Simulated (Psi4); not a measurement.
# KCl (SMILES [Cl][K]): TPSS/def2-TZVPPD

Aim: the vertical singlet–triplet gap of KCl at TPSS/def2-TZVPPD, from 2 runs. 

Program for the calculation: Psi4 1.11.

3 further runs of the same task are left out: 3 that didn't finish.

## 1. Starting point

The species is KCl (2 atoms), meant as a singlet with charge 0. As SMILES, `[Cl][K]`. The coordinates come from a PBE0-D4/def2-TZVP relaxation.

Bond lengths: Cl1–K2 2.684 Å.

## 2. Energy and forces at TPSS/def2-TZVPPD

Contents of input.json:

```json
{
 "schema_name": "qcschema_input",
 "schema_version": 1,
 "molecule": {
  "schema_name": "qcschema_molecule",
  "schema_version": 2,
  "symbols": ["Cl", "K"],
  "geometry": [2.15910658, -0.76639733, 1.08800982, -2.15910658, 0.76639733, -1.08800982],
  "molecular_charge": 0,
  "molecular_multiplicity": 1,
  "fix_symmetry": "c1",
  "fix_com": true,
  "fix_orientation": true
 },
 "driver": "gradient",
 "model": {
  "method": "tpss",
  "basis": "def2-TZVPPD"
 },
 "keywords": {
  "reference": "rks",
  "puream": true,
  "e_convergence": 1e-09,
  "d_convergence": 1e-08,
  "scf_type": "pk",
  "dft_radial_points": 99,
  "dft_spherical_points": 590,
  "scf_properties": ["DIPOLE", "MULLIKEN_CHARGES", "QUADRUPOLE"]
 }
}
```

Run with:

```sh
psi4 --qcschema input.json -n 1 --memory 1600MB
```

stdout:

```text
[...]
  Running in c1 symmetry.
[...]
  Nuclear repulsion =   63.675166598412716
[...]
  Multiplicity = 1
[...]
  Nalpha       = 18
  Nbeta        = 18
[...]
    Number of basis functions: 87
[...]
   @RKS iter   1: -1060.13034326903880   -2.26504e-01   5.97478e-03 ADIIS/DIIS
[...]
   @RKS iter  12: -1060.25384668889933   -6.82121e-13   1.10344e-09 DIIS
[...]
    Orbital Energies [Eh]
    ---------------------
    Doubly Occupied:
       1A   -129.197564     2A   -100.851955     3A    -12.963811
       4A    -10.322453     5A    -10.322453     6A    -10.321859
       7A     -9.102533     8A     -6.875404     9A     -6.875102
      10A     -6.875102    11A     -1.313293    12A     -0.706488
      13A     -0.706488    14A     -0.705266    15A     -0.607141
      16A     -0.186751    17A     -0.178290    18A     -0.178290
[...]
  @RKS Final Energy: -1060.25384668889933
   => Energetics <=
    Nuclear Repulsion Energy =             63.6751665984127158
    One-Electron Energy =               -1589.2194049629758865
    Two-Electron Energy =                 527.1362647313974321
    DFT Exchange-Correlation Energy =     -61.8458730557335912
    Empirical Dispersion Energy =           0.0000000000000000
    VV10 Nonlocal Energy =                  0.0000000000000000
    Total Energy =                      -1060.2538466888993298
[...]
 Multipole Moments:
 ------------------------------------------------------------------------------------
     Multipole            Electronic (a.u.)      Nuclear  (a.u.)        Total (a.u.)
 ------------------------------------------------------------------------------------
 L = 1.  Multiply by 2.5417464519 to convert [e a0] to [Debye]
 Dipole X            :          0.9224898           -4.3182132           -3.3957233
 Dipole Y            :         -0.3274474            1.5327947            1.2053473
 Dipole Z            :          0.4648580           -2.1760196           -1.7111616
 Magnitude           :                                                    3.9889689
 L = 2.  Multiply by 1.3450342976 to convert [e a0^2] to [Debye ang]
 Quadrupole XX       :       -185.4994273          167.8226841          -17.6767433
 Quadrupole XY       :         59.0928363          -59.5704067           -0.4775703
[...]
  Mulliken Charges: (a.u.)
   Center  Symbol    Alpha    Beta     Spin     Total
       1    CL     8.92377  8.92377  0.00000 -0.84753
       2     K     9.07623  9.07623  0.00000  0.84753
   Total alpha = 18.00000, Total beta = 18.00000, Total charge =  0.00000
[...]
  -Total Gradient:
     Atom            X                  Y                   Z
    ------   -----------------  -----------------  -----------------
       1       -0.001561410713     0.000554238958    -0.000786820891
       2        0.001605386843    -0.000569848744     0.000808981189
[...]
```

The result, in JSON:

```text
{
 "driver": "gradient",
 "model": {
  "method": "tpss",
  "basis": "def2-TZVPPD"
 },
 "success": true,
 "return_result": [-0.001561410713473087, 0.0005542389579407704, -0.0007868208907530925, 0.0016053868426397413, -0.0005698487443778202, 0.0008089811889679908],
 "properties": {
  "calcinfo_nbasis": 87,
  "calcinfo_nmo": 87,
  "calcinfo_nalpha": 18,
  "calcinfo_nbeta": 18,
  "calcinfo_natom": 2,
  "nuclear_repulsion_energy": 63.675166598412716,
  "return_energy": -1060.2538466888993,
  "return_gradient": [-0.001561410713473087, 0.0005542389579407704, -0.0007868208907530925, 0.0016053868426397413, -0.0005698487443778202, 0.0008089811889679908],
  "scf_one_electron_energy": -1589.219404962976,
  "scf_two_electron_energy": 527.1362647313974,
  "scf_xc_energy": -61.84587305573359,
  "scf_dipole_moment": [-3.3957233210645104, 1.2053473009027376, -1.7111616250127453],
  "scf_total_energy": -1060.2538466888993,
  "scf_total_gradient": [-0.001561410713473087, 0.0005542389579407704, -0.0007868208907530925, 0.0016053868426397413, -0.0005698487443778202, 0.0008089811889679908],
  "scf_iterations": 12
 }
}
```

Run time: 14 s. Hardware: 1 thread of Intel Xeon Platinum 8488C (Sapphire Rapids), shared host; peak memory 0.89 GiB.

## 3. The triplet, same level

Contents of calc.dat:

```
memory 1600 MB

molecule system {
  0 3
  Cl     1.142550    -0.405560     0.575750
  K     -1.142550     0.405560    -0.575750
  symmetry c1
  no_reorient
  no_com
}

set {
  basis                def2-TZVPPD
  reference            uks
  puream               true
  e_convergence        1e-09
  d_convergence        1e-06
  scf_type             pk
  dft_radial_points    99
  dft_spherical_points 590
  maxiter              150
  level_shift          0.3
  level_shift_cutoff   1e-09
}

energy_value, wavefunction = gradient('tpss', return_wfn=True)
oeprop(wavefunction, 'MAYER_INDICES', 'LOWDIN_CHARGES', 'WIBERG_LOWDIN_INDICES')
```

Run with:

```sh
psi4 -i calc.dat -o calc.out -n 1
```

calc.out:

```text
[...]
  Running in c1 symmetry.
[...]
  Nuclear repulsion =   63.675166553815153
[...]
  Multiplicity = 3
[...]
  Nalpha       = 19
  Nbeta        = 17
[...]
    Number of basis functions: 87
[...]
   @UKS iter   1: -1060.05220399608106   -1.40773e-01   3.35863e-03 ADIIS/DIIS/SHIFT
[...]
   @UKS iter  34: -1060.07689523734712   -8.23093e-10   2.61088e-07 DIIS/SHIFT
[...]
   @S^2 Observed:                2.003784643E+00
[...]
    Orbital Energies [Eh]
    ---------------------
    Alpha Occupied:
       1A   -129.184894     2A   -101.085813     3A    -12.952527
       4A    -10.311047     5A    -10.310933     6A    -10.310527
       7A     -9.333517     8A     -7.123159     9A     -7.100214
      10A     -7.100066    11A     -1.305222    12A     -0.838753
      13A     -0.697077    14A     -0.696691    15A     -0.696164
      16A     -0.419395    17A     -0.366628    18A     -0.362412
      19A     -0.082105
    Alpha Virtual:
      20A      0.263021    21A      0.266295    22A      0.271238
      23A      0.310645    24A      0.322700    25A      0.326516
[...]
  @UKS Final Energy: -1060.07689523734712
   => Energetics <=
    Nuclear Repulsion Energy =             63.6751665538151528
    One-Electron Energy =               -1585.6213530087813979
    Two-Electron Energy =                 523.5597083653533446
    DFT Exchange-Correlation Energy =     -61.6904171477342373
    Empirical Dispersion Energy =           0.0000000000000000
    VV10 Nonlocal Energy =                  0.0000000000000000
    Total Energy =                      -1060.0768952373471166
[...]
 Multipole Moments:
 ------------------------------------------------------------------------------------
     Multipole            Electronic (a.u.)      Nuclear  (a.u.)        Total (a.u.)
 ------------------------------------------------------------------------------------
 L = 1.  Multiply by 2.5417464519 to convert [e a0] to [Debye]
 Dipole X            :          5.0743811           -4.3182132            0.7561680
 Dipole Y            :         -1.8004173            1.5327947           -0.2676226
 Dipole Z            :          2.5566566           -2.1760196            0.3806369
 Magnitude           :                                                    0.8878605
[...]
  -Total Gradient:
     Atom            X                  Y                   Z
    ------   -----------------  -----------------  -----------------
       1       -0.026439076799     0.009386218506    -0.013323556441
       2        0.026475008024    -0.009398985899     0.013341664914
[...]
```

Wall time 37 s (1 thread of Intel Xeon Platinum 8488C (Sapphire Rapids), shared host); peak memory 0.89 GiB.

## 4. Outcome

At TPSS/def2-TZVPPD:

| quantity | value |
| --- | --- |
| singlet: total energy | -1060.25385 Eh |
| singlet: dipole moment | 10.14 D |
| singlet: HOMO energy | -4.85 eV |
| singlet: LUMO energy | -1.72 eV |
| singlet: HOMO–LUMO gap | 3.13 eV |
| singlet: largest force on an atom | 0.097 eV/Å |
| triplet: total energy | -1060.07690 Eh |
| triplet: dipole moment | 2.26 D |
| triplet: HOMO energy (highest over α and β) | -2.23 eV |
| triplet: ⟨S²⟩ | 2.004 |
| triplet: largest force on an atom | 1.599 eV/Å |
| vertical energy of the triplet above the singlet | 4.815 eV |

In words: At this shape the triplet lies 4.82 eV (111 kcal/mol) above the singlet.
